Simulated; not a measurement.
# Al4CoRu3: a closer look at a trial structure, part 3 of 4

Aim: for this structure of Al4CoRu3, compute bands, density of states and charges, tighten the relaxation, compute its phonons and fit an equation of state.

DFT PBE, scalar-relativistic, plane waves, PAW. Earlier steps stand in the parts before.

### Step 4. Force constants and dispersion

input.yaml reads:

```yaml
crystal:
  lattice:
    - [4.2007708599, 0.0, 0.0]
    - [0.0, 4.2007708599, 0.0]
    - [0.0, 0.0, 5.9617485704]
  atoms:
    - { symbol: Al, position: [0.5, 0.0, 0.7461266929] }
    - { symbol: Al, position: [0.0, 0.5, 0.7461266929] }
    - { symbol: Al, position: [0.5, 0.0, 0.2538733071] }
    - { symbol: Al, position: [0.0, 0.5, 0.2538733071] }
    - { symbol: Co, position: [0.0, 0.0, 0.5] }
    - { symbol: Ru, position: [0.0, 0.0, 0.0] }
    - { symbol: Ru, position: [0.5, 0.5, 0.0] }
    - { symbol: Ru, position: [0.5, 0.5, 0.5] }
basis:
  ecutwfc: 420
kpoints:
  mp_grid: { grid: [10, 10, 6] }
hamiltonian:
  xc: pbe
scf:
  occupations: { method: fermi_dirac, width: 0.15 }
output:
  eigenvalues: true
phonons:
  method: dfpt
  eigenvectors: true
  qmesh: [2, 2, 1]
  temperatures: { t_max: 1000, t_step: 100 }
  qpath:
    path:
      - [[0.0, 0.0, 0.0], [0.0, 0.5, 0.0], [0.5, 0.5, 0.0], [0.0, 0.0, 0.0], [0.0, 0.0, 0.5], [0.0, 0.5, 0.5], [0.5, 0.5, 0.5], [0.0, 0.0, 0.5]]
      - [[0.0, 0.5, 0.0], [0.0, 0.5, 0.5]]
      - [[0.5, 0.5, 0.0], [0.5, 0.5, 0.5]]
    npoints: 8
```

Launch:

```bash
> dft run input.yaml --threads 1 --pin off --max-ram 2560MiB --backend cpu --events-out ev --progress --plain --runs-dir out
```

The program printed:

```text
Warning: RAYON_NUM_THREADS=1 ignored (pool sized by the plan → 1); use --threads N
band count auto-derived: 48 (N_el = 77.0; filled up to band 39; 47 by the electrons, moments and atoms)
Engine: dft, x86_64-unknown-linux-gnu
Pseudopotentials: kind: paw
Pseudopotential: Al, paw, valence charge 3, recommended cutoff 420 eV (normal), Al.paw
Pseudopotential: Co, paw, valence charge 17, recommended cutoff 420 eV (normal), Co.paw
Pseudopotential: Ru, paw, valence charge 16, recommended cutoff 420 eV (normal), Ru.paw
Functional definition: PBE
  parameter kappa = 0.804
  parameter beta = 0.06672455060314922
  exchange = pbe_x(kappa = kappa, mu = beta*pi^2/3)
  correlation = pbe_c(beta = beta)
Crystal: 8 atoms, lattice volume = 105.204 Å³
Basis set: ecut = 420 eV, 2007 PW (Γ), exchange–correlation on 60×60×80 points (8 copies of the dense FFT grid, shifted against one another)
Bands: 48, of which v1, the nominal top of the filled ones, is band 39 counted from 1 (38 counted from 0)
Symmetry: 16 space group operations
k-points: 84 of 600
Non-local potential: Al, projectors of the file, l = 0: 2, l = 1: 2, l = 2: 1
Non-local potential: Co, projectors of the file, l = 0: 3, l = 1: 2, l = 2: 3, l = 3: 1
Non-local potential: Ru, projectors of the file, l = 0: 3, l = 1: 2, l = 2: 2, l = 3: 1
PAW form: soft (Blöchl's): semilocal exchange-correlation on the pseudo side does not see the compensation charge
PAW one-centre angular grid: Al, 110 points (default); XC on 64 Gauss nodes
PAW one-centre angular grid: Co, 590 points (default); XC on 64 Gauss nodes
PAW one-centre angular grid: Ru, 590 points (default); XC on 64 Gauss nodes
Initial density: superposition of atomic densities (neutral atoms: chi_scale 0, normalization atom), corrected by the library's trained network
Initial wavefunctions: pseudopotential atomic-orbital guess
Functional: x = pbe(κ = 0.804, μ = 0.2195149727645171), c = pbe(β = 0.06672455060314922)
SCF iter   1: F=—  HF=-24917.456445 eV  |F-HF|=—  |Δ(HF+E_count)|=         —  Δρ=4.10e-3  dr2=1.48e-2  ethr=1.77e-3  ⟨swp⟩=7.8  Hψ=16312  notcnv=0  defer=5
preconditioner: auto → Kerker (q_TF=auto, 2.590 Å⁻¹)  [metal: Δε(μ)=0.010 eV  Ē_g=6.262 eV  σ=0.150 eV  W_gap=0.02  n_scr=36 (ndim 8)  ℏωp=24.3 eV  f_vac=0.000  D(μ)=5.26/eV (n_scr^D=48)]
SCF iter   2: F=—  HF=-24917.454556 eV  |F-HF|=—  |Δ(HF+E_count)|=   1.89e-3  Δρ=1.95e-3  dr2=4.25e-3  ethr=1.92e-5  ⟨swp⟩=2.0  Hψ=5106  notcnv=0  defer=3
SCF iter   3: F=—  HF=-24917.453905 eV  |F-HF|=—  |Δ(HF+E_count)|=   6.51e-4  Δρ=5.80e-4  dr2=3.91e-4  ethr=5.51e-6  ⟨swp⟩=2.1  Hψ=5566  notcnv=0  defer=3
SCF iter   4: F=—  HF=-24917.453883 eV  |F-HF|=—  |Δ(HF+E_count)|=   2.23e-5  Δρ=1.60e-4  dr2=7.61e-5  ethr=5.07e-7  ⟨swp⟩=1.5  Hψ=4116  notcnv=0  defer=3
SCF iter   5: F=—  HF=-24917.453879 eV  |F-HF|=—  |Δ(HF+E_count)|=   3.48e-6  Δρ=1.34e-4  dr2=3.06e-5  ethr=9.88e-8  ⟨swp⟩=1.4  Hψ=4079  notcnv=0  defer=3
SCF iter   6: F=—  HF=-24917.453874 eV  |F-HF|=—  |Δ(HF+E_count)|=   5.23e-6  Δρ=2.14e-5  dr2=8.50e-7  ethr=3.98e-8  ⟨swp⟩=1.0  Hψ=4024  notcnv=0  defer=3
SCF iter   7: F=—  HF=-24917.453872 eV  |F-HF|=—  |Δ(HF+E_count)|=   1.64e-6  Δρ=7.71e-6  dr2=8.57e-8  ethr=1.10e-9  ⟨swp⟩=2.2  Hψ=6269  notcnv=0  defer=3
SCF iter   8: F=—  HF=-24917.453872 eV  |F-HF|=—  |Δ(HF+E_count)|=   1.89e-8  Δρ=2.63e-6  dr2=5.82e-9  ethr=1.11e-10  ⟨swp⟩=2.1  Hψ=5553  notcnv=0  defer=3
SCF iter   9: F=—  HF=-24917.453872 eV  |F-HF|=—  |Δ(HF+E_count)|=   1.34e-9  Δρ=6.05e-7  dr2=2.62e-10  ethr=7.56e-12  ⟨swp⟩=2.0  Hψ=6433  notcnv=0  defer=3
SCF iter  10: F=—  HF=-24917.453872 eV  |F-HF|=—  |Δ(HF+E_count)|=  1.82e-11  Δρ=1.12e-7  dr2=1.16e-11  ethr=1.00e-12  ⟨swp⟩=1.1  Hψ=4039  notcnv=0  defer=3
SCF iter  11: F=-24917.453872 eV  HF=-24917.453872 eV  |F-HF|=0.00e0  |Δ(HF+E_count)|=  7.28e-12  Δρ=2.76e-8  dr2=9.91e-13  ethr=1.00e-12  ⟨swp⟩=5.5  Hψ=15710  notcnv=0
SCF 1 converged in 11 iterations: F = -24917.453872 eV  dr2 = 9.91e-13
phonons: the bands overlap, so this run is a metal and interpolates without the dipole-dipole term. If the crystal is really an insulator or semiconductor, its LO-TO splitting is missing
NSCF: frozen V_eff on 84 k-points
NSCF: frozen V_eff on 144 k-points
DFPT response loops at q = (0, 0, 0) (fractional): preconditioner auto → Kerker (q_TF=auto, 2.590 Å⁻¹) (partly filled bands, converged f_vac=0.000); β = 1.00, the filter's whole step (`scf.mixing.beta` (0.50) is not read by the response loops under this deck's `scf.mixing.preconditioner`; to damp them name `kerker` or `kerker_dos`, under which they read `scf.mixing.beta`, and type it under 1.00, their step now; both keys bind the ground state too); Broyden in place of MSR1
NSCF: frozen V_eff on 288 k-points
DFPT response loops at q = (0, -0.5, 0) (fractional): mixed as the last ones told, above
```

Run time: 16 min. Hardware: 1 thread of Intel Xeon 6975P-C (Granite Rapids), shared host.

Time ran out before the run ended; nothing from it is used below.

### Step 5. Linear response at Γ

Edit input.yaml of step 4 so:

```diff
@@ -27,9 +27 @@
   eigenvectors: true
-  qmesh: [2, 2, 1]
-  temperatures: { t_max: 1000, t_step: 100 }
-  qpath:
-    path:
-      - [[0.0, 0.0, 0.0], [0.0, 0.5, 0.0], [0.5, 0.5, 0.0], [0.0, 0.0, 0.0], [0.0, 0.0, 0.5], [0.0, 0.5, 0.5], [0.5, 0.5, 0.5], [0.0, 0.0, 0.5]]
-      - [[0.0, 0.5, 0.0], [0.0, 0.5, 0.5]]
-      - [[0.5, 0.5, 0.0], [0.5, 0.5, 0.5]]
-    npoints: 8
```

Launch:

```bash
> dft run input.yaml --threads 1 --pin off --max-ram 2560MiB --backend cpu --events-out ev --progress --plain --runs-dir out
```

The program printed:

```text
Warning: RAYON_NUM_THREADS=1 ignored (pool sized by the plan → 1); use --threads N
band count auto-derived: 48 (N_el = 77.0; filled up to band 39; 47 by the electrons, moments and atoms)
zone centre: on kpoints.mp_grid the ground state, and the responses unless they are solved on pairs of k-points, stand on 144 of the mesh's 600 k-points, reduced under 4 symmetry operations, with k and −k counted as one. Each operation leaves every solved displacement unchanged or reverses it
[... 10 set-up lines as earlier in the session ...]
Crystal: 8 atoms, lattice volume = 105.204 Å³
Basis set: ecut = 420 eV, 2007 PW (Γ), exchange–correlation on 60×60×80 points (8 copies of the dense FFT grid, shifted against one another)
Bands: 48, of which v1, the nominal top of the filled ones, is band 39 counted from 1 (38 counted from 0)
[... 1 set-up line as earlier in the session ...]
k-points: 144 of 600 (irreducible under 4 space group operations, time reversal used)
[... 10 set-up lines as earlier in the session ...]
SCF iter   1: F=—  HF=-24917.456451 eV  |F-HF|=—  |Δ(HF+E_count)|=         —  Δρ=4.10e-3  dr2=1.48e-2  ethr=1.77e-3  ⟨swp⟩=7.7  Hψ=27930  notcnv=0  defer=10
preconditioner: auto → Kerker (q_TF=auto, 2.590 Å⁻¹)  [metal: Δε(μ)=0.010 eV  Ē_g=6.262 eV  σ=0.150 eV  W_gap=0.02  n_scr=36 (ndim 8)  ℏωp=24.3 eV  f_vac=0.000  D(μ)=5.26/eV (n_scr^D=48)]
SCF iter   2: F=—  HF=-24917.454557 eV  |F-HF|=—  |Δ(HF+E_count)|=   1.89e-3  Δρ=1.95e-3  dr2=4.24e-3  ethr=1.92e-5  ⟨swp⟩=2.0  Hψ=8841  notcnv=0  defer=6
SCF iter   3: F=—  HF=-24917.453905 eV  |F-HF|=—  |Δ(HF+E_count)|=   6.52e-4  Δρ=5.80e-4  dr2=3.90e-4  ethr=5.51e-6  ⟨swp⟩=2.1  Hψ=9565  notcnv=0  defer=6
SCF iter   4: F=—  HF=-24917.453885 eV  |F-HF|=—  |Δ(HF+E_count)|=   2.04e-5  Δρ=1.61e-4  dr2=7.69e-5  ethr=5.07e-7  ⟨swp⟩=1.4  Hψ=7029  notcnv=0  defer=6
SCF iter   5: F=—  HF=-24917.453879 eV  |F-HF|=—  |Δ(HF+E_count)|=   5.56e-6  Δρ=1.33e-4  dr2=3.04e-5  ethr=9.99e-8  ⟨swp⟩=1.4  Hψ=6969  notcnv=0  defer=6
SCF iter   6: F=—  HF=-24917.453871 eV  |F-HF|=—  |Δ(HF+E_count)|=   7.94e-6  Δρ=2.14e-5  dr2=8.36e-7  ethr=3.95e-8  ⟨swp⟩=1.0  Hψ=6896  notcnv=0  defer=6
SCF iter   7: F=—  HF=-24917.453872 eV  |F-HF|=—  |Δ(HF+E_count)|=   1.06e-6  Δρ=7.67e-6  dr2=8.42e-8  ethr=1.09e-9  ⟨swp⟩=2.1  Hψ=10676  notcnv=0  defer=6
SCF iter   8: F=—  HF=-24917.453872 eV  |F-HF|=—  |Δ(HF+E_count)|=   1.89e-8  Δρ=2.64e-6  dr2=5.82e-9  ethr=1.09e-10  ⟨swp⟩=2.1  Hψ=9520  notcnv=0  defer=6
SCF iter   9: F=—  HF=-24917.453872 eV  |F-HF|=—  |Δ(HF+E_count)|=   1.32e-9  Δρ=5.95e-7  dr2=2.54e-10  ethr=7.56e-12  ⟨swp⟩=2.0  Hψ=11148  notcnv=0  defer=6
SCF iter  10: F=—  HF=-24917.453872 eV  |F-HF|=—  |Δ(HF+E_count)|=  1.09e-11  Δρ=1.10e-7  dr2=1.10e-11  ethr=1.00e-12  ⟨swp⟩=1.1  Hψ=6909  notcnv=0  defer=6
SCF iter  11: F=-24917.453872 eV  HF=-24917.453872 eV  |F-HF|=0.00e0  |Δ(HF+E_count)|=  7.28e-12  Δρ=2.67e-8  dr2=9.20e-13  ethr=1.00e-12  ⟨swp⟩=5.6  Hψ=27130  notcnv=0
SCF 1 converged in 11 iterations: F = -24917.453872 eV  dr2 = 9.20e-13
DFPT response loops at Γ: preconditioner auto → Kerker (q_TF=auto, 2.590 Å⁻¹) (partly filled bands, converged f_vac=0.000); β = 1.00, the filter's whole step (`scf.mixing.beta` (0.50) is not read by the response loops under this deck's `scf.mixing.preconditioner`; to damp them name `kerker` or `kerker_dos`, under which they read `scf.mixing.beta`, and type it under 1.00, their step now; both keys bind the ground state too); Broyden in place of MSR1
the response loops of the zone centre start from zero, take more passes and end by a threshold: the memory limit or budget leaves too little room for the subspace of the ground state's own states beside the solves, or none could be made (phonons.method)
```

It took 5.3 min on 1 thread of Intel Xeon 6975P-C (Granite Rapids), shared host.

The run hit its time limit, so its numbers aren't used.

(Continued in part 4 of 4.)
